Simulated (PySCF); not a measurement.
# CH₆B₂O: core binding energies at several levels of theory

How much do the core binding energies of CH₆B₂O (`BCOB`) depend on the level of theory, and what does each level cost?

Computed with PySCF 2.14.0, with density-fitted response routines of our own, on a single molecule in the gas phase. Atoms are numbered from 0 throughout.

### Step 1. Starting geometry

10 atoms, charge 0, multiplicity 1; geometry from: PBE0-D3(BJ)/def2-SVP.

Bonds of the start (Å): B0–C1 1.56, C1–O2 1.41, O2–B3 1.34, B0–H4 1.21, B0–H5 1.21, C1–H6 1.11, C1–H7 1.11, B3–H8 1.21, B3–H9 1.22.

### Step 2. Core-electron binding energies: SCAN, X2C

Job settings and geometry (Å):

```
{"job": {"kind": "xps"}, "charge": 0, "multiplicity": 1}
B      1.709718     0.124134     0.249214
C      0.380506    -0.042434    -0.540454
O     -0.736382     0.668802    -0.047912
B     -1.833192     0.074049     0.434670
H      2.686276    -0.446305    -0.177954
H      1.783858     0.789519     1.253105
H      0.574488     0.281707    -1.583199
H      0.157877    -1.127731    -0.625238
H     -2.712319     0.793911     0.845868
H     -1.915838    -1.139755     0.444003
```

With the program's defaults for keys left out, this is: delta-SCF UKS SCAN, pcX-2 on the ionised atom, pcseg-1 elsewhere, spin-free X2C.

Started as:

```sh
$ OMP_NUM_THREADS=1 python probes_run.py task.json out
```

The driver reads the jobs from task.json and runs them one after another.

Log:

```text
ground state, core basis on atom 0 (B), 117 functions
  cycle   1  E = -166.54491543  |g| = 5.08e-01
  cycle   2  E = -166.38018311  |g| = 1.04e+00
  cycle   3  E = -166.59631534  |g| = 1.16e-01
  cycle   4  E = -166.59951875  |g| = 2.37e-02
  cycle   5  E = -166.59968378  |g| = 7.48e-03
  cycle   6  E = -166.59969653  |g| = 2.79e-03
  cycle   7  E = -166.59969805  |g| = 6.49e-04
  cycle   8  E = -166.59969872  |g| = 1.15e-04
  E(ground) = -166.60775539 Eh
hole in B 1s of atom 0
  cycle   1  E = -158.96998214  |g| = 1.14e+00
  cycle   2  E = -157.00764170  |g| = 1.89e+00
  cycle   3  E = -159.20695994  |g| = 4.68e-01
  cycle   4  E = -159.35872608  |g| = 1.57e-01
  cycle   5  E = -159.19388922  |g| = 3.99e-01
  cycle   6  E = -159.36056888  |g| = 1.07e-01
  cycle   7  E = -159.23315870  |g| = 3.51e-01
  cycle   8  E = -159.24745278  |g| = 3.26e-01
  cycle   9  E = -159.25423773  |g| = 3.18e-01
  cycle  10  E = -159.25773440  |g| = 3.15e-01
  cycle  11  E = -159.25772279  |g| = 3.15e-01
  cycle  12  E = -159.26722581  |g| = 3.06e-01
  cycle  13  E = -159.26557227  |g| = 3.08e-01
  cycle  14  E = -159.37154243  |g| = 3.29e-02
  cycle  15  E = -159.37260233  |g| = 1.40e-02
  cycle  16  E = -159.36506755  |g| = 9.83e-02
  cycle  17  E = -159.36462711  |g| = 1.01e-01
  cycle  18  E = -159.36408558  |g| = 1.03e-01
  cycle  19  E = -159.37193082  |g| = 3.96e-02
  cycle  20  E = -159.37121320  |g| = 4.85e-02
  cycle  21  E = -159.37238591  |g| = 2.94e-02
  cycle  22  E = -159.37292752  |g| = 1.23e-02
  cycle  23  E = -159.37303238  |g| = 4.33e-03
  cycle  24  E = -159.37304116  |g| = 2.89e-03
  cycle  25  E = -159.37304680  |g| = 1.03e-03
  cycle  26  E = -159.37304717  |g| = 2.33e-04
  E(ion) = -159.38133149 Eh   <S^2> = 1.0958   hole on atom = 1.000   binding energy = 196.641 eV
ground state, core basis on atom 1 (C), 117 functions
  cycle   1  E = -166.60967535  |g| = 5.65e-02
  cycle   2  E = -166.60967995  |g| = 1.22e-02
  cycle   3  E = -166.60966316  |g| = 1.58e-02
  cycle   4  E = -166.60971102  |g| = 3.27e-03
  cycle   5  E = -166.60971493  |g| = 8.29e-04
  cycle   6  E = -166.60971509  |g| = 9.01e-05
  E(ground) = -166.61621005 Eh
hole in C 1s of atom 1
  cycle   1  E = -155.31273664  |g| = 1.50e+00
  cycle   2  E = -153.85543375  |g| = 2.22e+00
  cycle   3  E = -155.74880890  |g| = 5.11e-01
  cycle   4  E = -155.81181019  |g| = 3.90e-01
  cycle   5  E = -155.86584014  |g| = 9.86e-02
  cycle   6  E = -155.86940624  |g| = 2.06e-02
  cycle   7  E = -155.86964521  |g| = 5.09e-03
  cycle   8  E = -155.86966935  |g| = 2.05e-03
  cycle   9  E = -155.86967504  |g| = 9.97e-04
  cycle  10  E = -155.86967615  |g| = 2.25e-04
  E(ion) = -155.87503142 Eh   <S^2> = 0.7725   hole on atom = 1.000   binding energy = 292.282 eV
ground state, core basis on atom 2 (O), 117 functions
  cycle   1  E = -166.63785975  |g| = 1.02e-01
  cycle   2  E = -166.63627923  |g| = 1.05e-01
  cycle   3  E = -166.63769977  |g| = 5.94e-02
  cycle   4  E = -166.63831542  |g| = 5.20e-03
  cycle   5  E = -166.63832239  |g| = 8.20e-04
  cycle   6  E = -166.63832237  |g| = 1.71e-04
  E(ground) = -166.64256034 Eh
hole in O 1s of atom 2
  cycle   1  E = -146.00687241  |g| = 2.23e+00
  cycle   2  E = -145.40434645  |g| = 2.29e+00
  cycle   3  E = -146.76388293  |g| = 4.40e-01
  cycle   4  E = -146.81918388  |g| = 1.49e-01
  cycle   5  E = -146.82946393  |g| = 4.81e-02
  cycle   6  E = -146.83046168  |g| = 8.21e-03
  cycle   7  E = -146.83049154  |g| = 2.12e-03
  cycle   8  E = -146.83049426  |g| = 6.83e-04
  cycle   9  E = -146.83049503  |g| = 1.78e-04
  E(ion) = -146.83489206 Eh   <S^2> = 0.7621   hole on atom = 1.000   binding energy = 538.994 eV
ground state, core basis on atom 3 (B), 117 functions
  cycle   1  E = -166.60119048  |g| = 1.04e-01
  cycle   2  E = -166.59606088  |g| = 1.89e-01
  cycle   3  E = -166.60279106  |g| = 1.51e-02
  cycle   4  E = -166.60283164  |g| = 5.06e-03
  cycle   5  E = -166.60283866  |g| = 6.66e-04
  cycle   6  E = -166.60283968  |g| = 2.43e-04
  E(ground) = -166.61072432 Eh
hole in B 1s of atom 3
  cycle   1  E = -158.98376053  |g| = 1.15e+00
  cycle   2  E = -156.97164610  |g| = 1.79e+00
  cycle   3  E = -159.17566756  |g| = 5.43e-01
  cycle   4  E = -159.34770545  |g| = 2.50e-01
  cycle   5  E = -159.35008458  |g| = 2.70e-01
  cycle   6  E = -159.37874506  |g| = 3.93e-02
  cycle   7  E = -159.37970992  |g| = 1.52e-02
  cycle   8  E = -159.37992515  |g| = 8.60e-03
  cycle   9  E = -159.38001526  |g| = 6.39e-03
  cycle  10  E = -159.38009720  |g| = 4.03e-03
  cycle  11  E = -159.38013343  |g| = 1.28e-03
  cycle  12  E = -159.38013540  |g| = 4.36e-04
  E(ion) = -159.38740384 Eh   <S^2> = 0.8459   hole on atom = 1.000   binding energy = 196.557 eV
```

Wall time 20 s (1 thread of Arm Neoverse V1, shared host); peak memory 0.38 GiB.

Binding energies by hole, beside the orbital energy of the ground state; the difference holds orbital relaxation and, for a density functional, its self-interaction error:

| hole | stands for | environment | ΔSCF (eV) | −ε (eV) | ⟨S²⟩ |
| --- | --- | --- | --- | --- | --- |
| B1s on B0 | B0 | boron bonded to C, 2 H | 196.64 (doubtful) | 180.7 | 1.096 |
| C1s on C1 | C1 | sp3 CH2 bonded to B and O | 292.28 | 275.1 | 0.772 |
| O1s on O2 | O2 | oxygen bonded to C, B | 538.99 | 517.4 | 0.762 |
| B1s on B3 | B3 | boron bonded to O, 2 H | 196.56 | 180.4 | 0.846 |

Doubtful: the ion did not converge, its hole moved, or its ⟨S²⟩ is well above 0.75. Rows just under that mark are hardly safer.

### Step 3. Core holes by ΔSCF: B3LYP, X2C

Same as in step 2 but for these lines:

```diff
@@ -1,2 +1,2 @@
-{"job": {"kind": "xps"}, "charge": 0, "multiplicity": 1}
+{"job": {"kind": "xps", "xc": "B3LYP"}, "charge": 0, "multiplicity": 1}
 B      1.709718     0.124134     0.249214
```

Level: delta-SCF UKS B3LYP, pcX-2 on the ionised atom, pcseg-1 elsewhere, spin-free X2C.

Log:

```text
ground state, core basis on atom 0 (B), 117 functions
  cycle   1  E = -166.65076468  |g| = 5.18e-01
  cycle   2  E = -166.52663449  |g| = 9.59e-01
  cycle   3  E = -166.70369321  |g| = 7.05e-02
  cycle   4  E = -166.70483452  |g| = 1.57e-02
  cycle   5  E = -166.70490893  |g| = 3.22e-03
  cycle   6  E = -166.70491183  |g| = 6.75e-04
  cycle   7  E = -166.70491184  |g| = 2.20e-04
  E(ground) = -166.70504035 Eh
hole in B 1s of atom 0
  cycle   1  E = -159.06235702  |g| = 1.15e+00
  cycle   2  E = -157.21482818  |g| = 1.83e+00
  cycle   3  E = -159.31196559  |g| = 4.58e-01
  cycle   4  E = -159.45337614  |g| = 1.23e-01
  cycle   5  E = -159.45871535  |g| = 1.00e-01
  cycle   6  E = -159.46235245  |g| = 2.91e-02
  cycle   7  E = -159.46271311  |g| = 6.68e-03
  cycle   8  E = -159.46275899  |g| = 5.12e-03
  cycle   9  E = -159.46279505  |g| = 2.29e-03
  cycle  10  E = -159.46283476  |g| = 1.74e-03
  cycle  11  E = -159.46285758  |g| = 1.49e-03
  cycle  12  E = -159.46286800  |g| = 1.03e-03
  cycle  13  E = -159.46287458  |g| = 4.02e-04
  E(ion) = -159.46303069 Eh   <S^2> = 0.8045   hole on atom = 1.000   binding energy = 197.065 eV
ground state, core basis on atom 1 (C), 117 functions
  cycle   1  E = -166.71251418  |g| = 4.29e-02
  cycle   2  E = -166.71249580  |g| = 1.87e-02
  cycle   3  E = -166.71252899  |g| = 1.41e-02
  cycle   4  E = -166.71257232  |g| = 1.54e-03
  cycle   5  E = -166.71257317  |g| = 4.28e-04
  E(ground) = -166.71262607 Eh
hole in C 1s of atom 1
  cycle   1  E = -155.41956565  |g| = 1.51e+00
  cycle   2  E = -154.47492511  |g| = 2.01e+00
  cycle   3  E = -155.91917474  |g| = 3.35e-01
  cycle   4  E = -155.95971055  |g| = 1.61e-01
  cycle   5  E = -155.96814528  |g| = 6.91e-02
  cycle   6  E = -155.96986315  |g| = 9.52e-03
  cycle   7  E = -155.96991332  |g| = 1.82e-03
  cycle   8  E = -155.96991728  |g| = 6.90e-04
  cycle   9  E = -155.96991772  |g| = 2.42e-04
  E(ion) = -155.96995894 Eh   <S^2> = 0.7610   hole on atom = 1.000   binding energy = 292.323 eV
ground state, core basis on atom 2 (O), 117 functions
  cycle   1  E = -166.73946499  |g| = 6.97e-02
  cycle   2  E = -166.73907242  |g| = 5.80e-02
  cycle   3  E = -166.73941784  |g| = 3.64e-02
  cycle   4  E = -166.73963806  |g| = 1.80e-03
  cycle   5  E = -166.73963920  |g| = 3.49e-04
  E(ground) = -166.73982248 Eh
hole in O 1s of atom 2
  cycle   1  E = -146.12254473  |g| = 2.24e+00
  cycle   2  E = -145.70863962  |g| = 2.21e+00
  cycle   3  E = -146.90776285  |g| = 3.28e-01
  cycle   4  E = -146.93808481  |g| = 7.83e-02
  cycle   5  E = -146.94061544  |g| = 2.54e-02
  cycle   6  E = -146.94089703  |g| = 3.59e-03
  cycle   7  E = -146.94090307  |g| = 9.09e-04
  cycle   8  E = -146.94090363  |g| = 2.57e-04
  E(ion) = -146.94104499 Eh   <S^2> = 0.7571   hole on atom = 1.000   binding energy = 538.752 eV
ground state, core basis on atom 3 (B), 117 functions
  cycle   1  E = -166.70764339  |g| = 5.99e-02
  cycle   2  E = -166.70662851  |g| = 9.01e-02
  cycle   3  E = -166.70808942  |g| = 1.04e-02
  cycle   4  E = -166.70811046  |g| = 1.91e-03
  cycle   5  E = -166.70811091  |g| = 2.41e-04
  E(ground) = -166.70833164 Eh
hole in B 1s of atom 3
  cycle   1  E = -159.07140898  |g| = 1.16e+00
  cycle   2  E = -157.15528782  |g| = 1.74e+00
  cycle   3  E = -159.29030500  |g| = 5.13e-01
  cycle   4  E = -159.44672265  |g| = 2.09e-01
  cycle   5  E = -159.45503227  |g| = 2.09e-01
  cycle   6  E = -159.47099562  |g| = 2.79e-02
  cycle   7  E = -159.47150048  |g| = 1.18e-02
  cycle   8  E = -159.47160648  |g| = 4.95e-03
  cycle   9  E = -159.47164406  |g| = 2.68e-03
  cycle  10  E = -159.47167887  |g| = 1.09e-03
  cycle  11  E = -159.47168367  |g| = 3.50e-04
  E(ion) = -159.47187802 Eh   <S^2> = 0.7842   hole on atom = 1.000   binding energy = 196.914 eV
```

It took 16 s on 1 thread of Arm Neoverse V1, shared host; peak memory 0.44 GiB.

Binding energies by hole, beside the orbital energy of the ground state; the difference holds orbital relaxation and, for a density functional, its self-interaction error:

| hole | stands for | environment | ΔSCF (eV) | −ε (eV) | ⟨S²⟩ |
| --- | --- | --- | --- | --- | --- |
| B1s on B0 | B0 | boron bonded to C, 2 H | 197.07 | 184.3 | 0.805 |
| C1s on C1 | C1 | sp3 CH2 bonded to B and O | 292.32 | 278.4 | 0.761 |
| O1s on O2 | O2 | oxygen bonded to C, B | 538.75 | 521.6 | 0.757 |
| B1s on B3 | B3 | boron bonded to O, 2 H | 196.91 | 184.1 | 0.784 |

### Step 4. Core holes by ΔSCF: PBE0, X2C

Same as in step 3 but for these lines:

```diff
@@ -1,2 +1,2 @@
-{"job": {"kind": "xps", "xc": "B3LYP"}, "charge": 0, "multiplicity": 1}
+{"job": {"kind": "xps", "xc": "PBE0"}, "charge": 0, "multiplicity": 1}
 B      1.709718     0.124134     0.249214
```

With the program's defaults for keys left out, this is: delta-SCF UKS PBE0, pcX-2 on the ionised atom, pcseg-1 elsewhere, spin-free X2C.

Log:

```text
ground state, core basis on atom 0 (B), 117 functions
  cycle   1  E = -166.43111500  |g| = 4.65e-01
  cycle   2  E = -166.35784193  |g| = 7.82e-01
  cycle   3  E = -166.47447807  |g| = 5.64e-02
  cycle   4  E = -166.47517545  |g| = 1.32e-02
  cycle   5  E = -166.47522338  |g| = 3.40e-03
  cycle   6  E = -166.47522573  |g| = 9.70e-04
  cycle   7  E = -166.47522595  |g| = 1.38e-04
  E(ground) = -166.47538151 Eh
hole in B 1s of atom 0
  cycle   1  E = -158.85831613  |g| = 1.15e+00
  cycle   2  E = -157.13395798  |g| = 1.75e+00
  cycle   3  E = -159.10340494  |g| = 4.62e-01
  cycle   4  E = -159.24709554  |g| = 1.19e-01
  cycle   5  E = -159.25406722  |g| = 8.77e-02
  cycle   6  E = -159.25698314  |g| = 2.74e-02
  cycle   7  E = -159.25732489  |g| = 7.09e-03
  cycle   8  E = -159.25739310  |g| = 5.76e-03
  cycle   9  E = -159.25744414  |g| = 2.84e-03
  cycle  10  E = -159.25750768  |g| = 1.83e-03
  cycle  11  E = -159.25753147  |g| = 1.36e-03
  cycle  12  E = -159.25754296  |g| = 9.33e-04
  cycle  13  E = -159.25755250  |g| = 5.63e-04
  cycle  14  E = -159.25755415  |g| = 2.06e-04
  E(ion) = -159.25773859 Eh   <S^2> = 0.8219   hole on atom = 1.000   binding energy = 196.402 eV
ground state, core basis on atom 1 (C), 117 functions
  cycle   1  E = -166.48381603  |g| = 5.83e-02
  cycle   2  E = -166.48381458  |g| = 1.48e-02
  cycle   3  E = -166.48381872  |g| = 1.41e-02
  cycle   4  E = -166.48386303  |g| = 7.03e-04
  cycle   5  E = -166.48386300  |g| = 3.46e-04
  E(ground) = -166.48395233 Eh
hole in C 1s of atom 1
  cycle   1  E = -155.21202872  |g| = 1.51e+00
  cycle   2  E = -154.51736506  |g| = 1.83e+00
  cycle   3  E = -155.71931073  |g| = 3.07e-01
  cycle   4  E = -155.75769244  |g| = 9.37e-02
  cycle   5  E = -155.76043234  |g| = 5.28e-02
  cycle   6  E = -155.76143642  |g| = 8.45e-03
  cycle   7  E = -155.76147482  |g| = 1.89e-03
  cycle   8  E = -155.76148017  |g| = 7.46e-04
  cycle   9  E = -155.76148115  |g| = 2.38e-04
  E(ion) = -155.76154846 Eh   <S^2> = 0.7645   hole on atom = 1.000   binding energy = 291.771 eV
ground state, core basis on atom 2 (O), 117 functions
  cycle   1  E = -166.51131519  |g| = 9.19e-02
  cycle   2  E = -166.51106137  |g| = 4.98e-02
  cycle   3  E = -166.51110388  |g| = 4.76e-02
  cycle   4  E = -166.51147932  |g| = 2.38e-03
  cycle   5  E = -166.51148031  |g| = 3.85e-04
  E(ground) = -166.51166541 Eh
hole in O 1s of atom 2
  cycle   1  E = -145.90869118  |g| = 2.24e+00
  cycle   2  E = -145.62376093  |g| = 2.10e+00
  cycle   3  E = -146.70149294  |g| = 3.05e-01
  cycle   4  E = -146.72814152  |g| = 6.44e-02
  cycle   5  E = -146.72979996  |g| = 1.98e-02
  cycle   6  E = -146.72997165  |g| = 3.15e-03
  cycle   7  E = -146.72997695  |g| = 9.27e-04
  cycle   8  E = -146.72997778  |g| = 2.69e-04
  E(ion) = -146.73011219 Eh   <S^2> = 0.7584   hole on atom = 1.000   binding energy = 538.283 eV
ground state, core basis on atom 3 (B), 117 functions
  cycle   1  E = -166.47787323  |g| = 7.22e-02
  cycle   2  E = -166.47683020  |g| = 9.44e-02
  cycle   3  E = -166.47841899  |g| = 1.44e-02
  cycle   4  E = -166.47845752  |g| = 1.24e-03
  cycle   5  E = -166.47845779  |g| = 1.84e-04
  E(ground) = -166.47867835 Eh
hole in B 1s of atom 3
  cycle   1  E = -158.86782903  |g| = 1.16e+00
  cycle   2  E = -157.07019940  |g| = 1.65e+00
  cycle   3  E = -159.08349433  |g| = 5.15e-01
  cycle   4  E = -159.24336330  |g| = 1.95e-01
  cycle   5  E = -159.25385597  |g| = 1.89e-01
  cycle   6  E = -159.26705775  |g| = 2.60e-02
  cycle   7  E = -159.26755248  |g| = 1.31e-02
  cycle   8  E = -159.26772265  |g| = 6.13e-03
  cycle   9  E = -159.26780881  |g| = 4.00e-03
  cycle  10  E = -159.26789923  |g| = 1.43e-03
  cycle  11  E = -159.26790804  |g| = 4.46e-04
  E(ion) = -159.26810815 Eh   <S^2> = 0.8127   hole on atom = 1.000   binding energy = 196.210 eV
```

Wall time 15 s (1 thread of Arm Neoverse V1, shared host); peak memory 0.44 GiB.

The holes in one table. −ε is the ground-state orbital energy:

| hole | stands for | environment | ΔSCF (eV) | −ε (eV) | ⟨S²⟩ |
| --- | --- | --- | --- | --- | --- |
| B1s on B0 | B0 | boron bonded to C, 2 H | 196.40 | 185.2 | 0.822 |
| C1s on C1 | C1 | sp3 CH2 bonded to B and O | 291.77 | 279.7 | 0.765 |
| O1s on O2 | O2 | oxygen bonded to C, B | 538.28 | 523.8 | 0.758 |
| B1s on B3 | B3 | boron bonded to O, 2 H | 196.21 | 185.0 | 0.813 |

(Part 1 of 3 ends here.)
